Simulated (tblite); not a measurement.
# CH4BClO (SMILES OBCCl) at IPEA1-xTB

Aim: a structure relaxation of CH4BClO. 

The calculation is run with tblite 0.8.0.

9 further runs of the same task are left out: 9 set aside as unsound or not needed.

## 1. Starting point

CH4BClO: 8 atoms, total charge 0, spin state singlet. SMILES: `OBCCl`. The coordinates come from a GFN2-xTB relaxation. This is one conformer, not always the lowest. The run starts from this shape.

Bond lengths: O1–B2 1.317 Å, B2–C3 1.602 Å, C3–Cl4 1.801 Å, O1–H5 0.965 Å, B2–H6 1.170 Å, C3–H7 1.090 Å, C3–H8 1.090 Å. Angles: O1–B2–C3 121.9°, B2–C3–Cl4 111.7°, O1–B2–H6 118.2°, C3–B2–H6 119.9°, B2–O1–H5 115.5°, B2–C3–H7 112.3°, B2–C3–H8 112.7°, Cl4–C3–H7 106.1°, Cl4–C3–H8 106.1°, H7–C3–H8 107.5°.

## 2. A geometry optimisation at IPEA1-xTB

geom.xyz

```xyz
8
start geometry
O     -0.635680     1.513850    -0.407670
B      0.074010     0.768320     0.413730
C      0.295760    -0.797910     0.157990
Cl    -0.496730    -1.343330    -1.363980
H     -1.011500     1.052270    -1.167710
H      0.552650     1.280270     1.350180
H     -0.126780    -1.410380     0.954400
H      1.348270    -1.063090     0.063070
```

script.py

```python
import json
import numpy as np
from tblite.interface import Calculator
from tblite.interface import symbols_to_numbers
from scipy.optimize import minimize

symbols = list(map(str, np.loadtxt("geom.xyz", skiprows=2, usecols=0, dtype=str, ndmin=1)))
numbers = np.array(symbols_to_numbers(symbols))
positions = np.loadtxt("geom.xyz", skiprows=2, usecols=(1, 2, 3), ndmin=2) / 0.5291772

xtb = Calculator("IPEA1-xTB", numbers, positions, charge=0, uhf=0)
xtb.set("verbosity", 0)
xtb.set("accuracy", 0.01)
last, frames, energies, grads = [None], [], [], []

def fun(x):
    xtb.update(x.reshape(-1, 3))
    last[0] = xtb.singlepoint(last[0])
    return float(last[0].get('energy')), last[0].get('gradient').ravel()

def show(x):
    e, g = fun(x)
    frames.append(x.reshape(-1, 3).tolist())
    energies.append(e)
    grads.append(g.reshape(-1, 3).tolist())
    print(f"{len(energies) - 1:4d} {e:16.9f} {np.abs(g).max():12.3e} {np.linalg.norm(g):12.3e}")

print("step      energy/Eh       max grad     grad norm")
show(positions.ravel())
opt = minimize(fun, positions.ravel(), jac=True, method="BFGS", callback=show, options={"gtol": 3e-05, "maxiter": 500})
print("converged:", opt.success, "-", opt.message)
fun(opt.x)
sp = last[0]
final = opt.x.reshape(-1, 3)
print("final geometry (angstrom)")
for s, p in zip(symbols, final * 0.529177210903):
    print(f"{s:<2} {p[0]:12.6f} {p[1]:12.6f} {p[2]:12.6f}")
print(f"total energy: {sp.get('energy') * 2625.4996:.8f} kJ/mol")
eps = np.atleast_2d(sp.get("orbital-energies")) * 27.211386
occ = np.atleast_2d(sp.get("orbital-occupations"))
filled = occ.sum(axis=0) if eps.shape[0] == 1 else occ[0]
homo = np.nonzero(filled > 0.5)[0].max()
print(f"HOMO {eps[0, homo]:.4f} eV")
if homo + 1 < eps.shape[1]:
    print(f"LUMO {eps[0, homo + 1]:.4f} eV, gap {eps[0, homo + 1] - eps[0, homo]:.4f} eV")
mu = sp.get("dipole") * 2.541746
print(f"|mu|: {np.linalg.norm(mu):.4f} D, components " + " ".join(f"{c:.4f}" for c in mu))
q = sp.get("charges")
print("Charges:", " ".join(f"{s}{i + 1}={c:+.4f}" for i, (s, c) in enumerate(zip(symbols, q))))
out = {k: np.asarray(sp.get(k)).tolist() for k in ("energy", "gradient", "charges", "dipole", "orbital-energies", "orbital-occupations")}
out.update(symbols=symbols, positions=(positions * 0.529177210903).tolist(), final=final.tolist(), frames=frames, step_energies=energies, grads=grads, success=bool(opt.success))
json.dump(out, open("results.json", "w"))
```

Run with:

```sh
python script.py
```

The log of the run:

```text
step      energy/Eh       max grad     grad norm
   0    -15.407369096    1.278e-02    2.730e-02
   1    -15.407939243    8.218e-03    1.624e-02
   2    -15.408332410    4.088e-03    9.806e-03
   3    -15.408431653    4.542e-03    8.812e-03
   4    -15.408584468    3.475e-03    7.045e-03
   5    -15.408696359    2.143e-03    5.745e-03
   6    -15.408733673    1.756e-03    4.913e-03
   7    -15.408785210    2.706e-03    4.632e-03
   8    -15.408823543    2.883e-03    4.395e-03
   9    -15.408851095    1.508e-03    2.965e-03
  10    -15.408860211    7.079e-04    1.579e-03
  11    -15.408863215    4.238e-04    1.029e-03
  12    -15.408864691    4.463e-04    7.919e-04
  13    -15.408865536    2.452e-04    5.719e-04
  14    -15.408865988    1.937e-04    5.005e-04
  15    -15.408866491    3.067e-04    5.833e-04
  16    -15.408867263    4.598e-04    7.457e-04
  17    -15.408868275    4.419e-04    8.165e-04
  18    -15.408869228    4.434e-04    7.137e-04
  19    -15.408869990    3.027e-04    5.948e-04
  20    -15.408870592    3.011e-04    5.457e-04
  21    -15.408871039    2.767e-04    4.504e-04
  22    -15.408871281    1.479e-04    3.010e-04
  23    -15.408871401    1.134e-04    2.412e-04
  24    -15.408871508    1.490e-04    2.658e-04
  25    -15.408871647    1.983e-04    2.941e-04
  26    -15.408871765    1.385e-04    2.320e-04
  27    -15.408871823    6.505e-05    1.385e-04
  28    -15.408871850    5.836e-05    1.255e-04
  29    -15.408871884    1.028e-04    1.668e-04
  30    -15.408871941    1.490e-04    2.274e-04
  31    -15.408872037    1.725e-04    2.846e-04
  32    -15.408872184    1.500e-04    3.234e-04
  33    -15.408872357    1.414e-04    3.311e-04
  34    -15.408872529    1.452e-04    3.430e-04
  35    -15.408872804    2.442e-04    4.291e-04
  36    -15.408873231    4.200e-04    5.891e-04
  37    -15.408873820    5.128e-04    6.947e-04
  38    -15.408874333    3.882e-04    5.421e-04
  39    -15.408874587    1.334e-04    2.138e-04
  40    -15.408874630    3.106e-05    6.991e-05
  41    -15.408874637    3.379e-05    6.178e-05
  42    -15.408874645    3.301e-05    6.509e-05
  43    -15.408874656    2.901e-05    6.803e-05
converged: True - Optimization terminated successfully.
final geometry (angstrom)
O     -0.630857     1.510300    -0.415049
B      0.073474     0.763406     0.417217
C      0.299861    -0.811698     0.160155
Cl    -0.498266    -1.342651    -1.325728
H     -1.025304     1.108077    -1.204108
H      0.531308     1.314723     1.366702
H     -0.100583    -1.448728     0.953601
H      1.350367    -1.093429     0.047221
total energy: -40455.99424582 kJ/mol
HOMO -12.4904 eV
LUMO -6.6246 eV, gap 5.8658 eV
|mu|: 0.8876 D, components 0.4928 -0.2138 0.7066
Charges: O1=-0.2464 B2=+0.0215 C3=-0.0112 Cl4=-0.1719 H5=+0.2639 H6=+0.0059 H7=+0.0691 H8=+0.0691
```

Wall time 1.2 s (1 thread of Arm Neoverse N1, shared host).

Step by step:

| step | energy from the first frame kept (eV) | largest force (eV/Å) |
| --- | --- | --- |
| 0 | 0.0000 | 0.7709 |
| 2 | -0.0262 | 0.2515 |
| 4 | -0.0331 | 0.2225 |
| 6 | -0.0371 | 0.1257 |
| 8 | -0.0396 | 0.1741 |
| 10 | -0.0406 | 0.0431 |
| 12 | -0.0407 | 0.0239 |
| 14 | -0.0407 | 0.0116 |
| 16 | -0.0408 | 0.0245 |
| 18 | -0.0408 | 0.0256 |
| 20 | -0.0409 | 0.0166 |
| 22 | -0.0409 | 0.0100 |
| 24 | -0.0409 | 0.0089 |
| 26 | -0.0409 | 0.0077 |
| 28 | -0.0409 | 0.0032 |
| 30 | -0.0409 | 0.0083 |
| 32 | -0.0409 | 0.0089 |
| 34 | -0.0409 | 0.0097 |
| 36 | -0.0409 | 0.0222 |
| 38 | -0.0410 | 0.0209 |
| 40 | -0.0410 | 0.0022 |
| 42 | -0.0410 | 0.0017 |
| 43 | -0.0410 | 0.0019 |

After the run. Bond lengths: O1–B2 1.322 Å, B2–C3 1.612 Å, C3–Cl4 1.768 Å, O1–H5 0.970 Å, B2–H6 1.190 Å, C3–H7 1.093 Å, C3–H8 1.093 Å. Angles: O1–B2–C3 121.8°, B2–C3–Cl4 111.3°, O1–B2–H6 116.5°, C3–B2–H6 121.7°, B2–O1–H5 119.7°, B2–C3–H7 113.7°, B2–C3–H8 113.8°, Cl4–C3–H7 105.6°, Cl4–C3–H8 105.6°, H7–C3–H8 106.1°.

## 3. What came out

At IPEA1-xTB:

| quantity | value |
| --- | --- |
| total energy at the end | -15.40887 Eh |
| dipole moment | 0.89 D |
| HOMO energy | -12.49 eV |
| LUMO energy | -6.62 eV |
| HOMO–LUMO gap | 5.87 eV |

In words: At the final geometry: Bond lengths: O1–B2 1.322 Å, B2–C3 1.612 Å, C3–Cl4 1.768 Å, O1–H5 0.970 Å, B2–H6 1.190 Å, C3–H7 1.093 Å, C3–H8 1.093 Å. Angles: O1–B2–C3 121.8°, B2–C3–Cl4 111.3°, O1–B2–H6 116.5°, C3–B2–H6 121.7°, B2–O1–H5 119.7°, B2–C3–H7 113.7°, B2–C3–H8 113.8°, Cl4–C3–H7 105.6°, Cl4–C3–H8 105.6°, H7–C3–H8 106.1°. The optimisation took 43 steps and changed the energy by -0.041 eV. Mulliken charges run from -0.25 on O1 to +0.26 on H5.
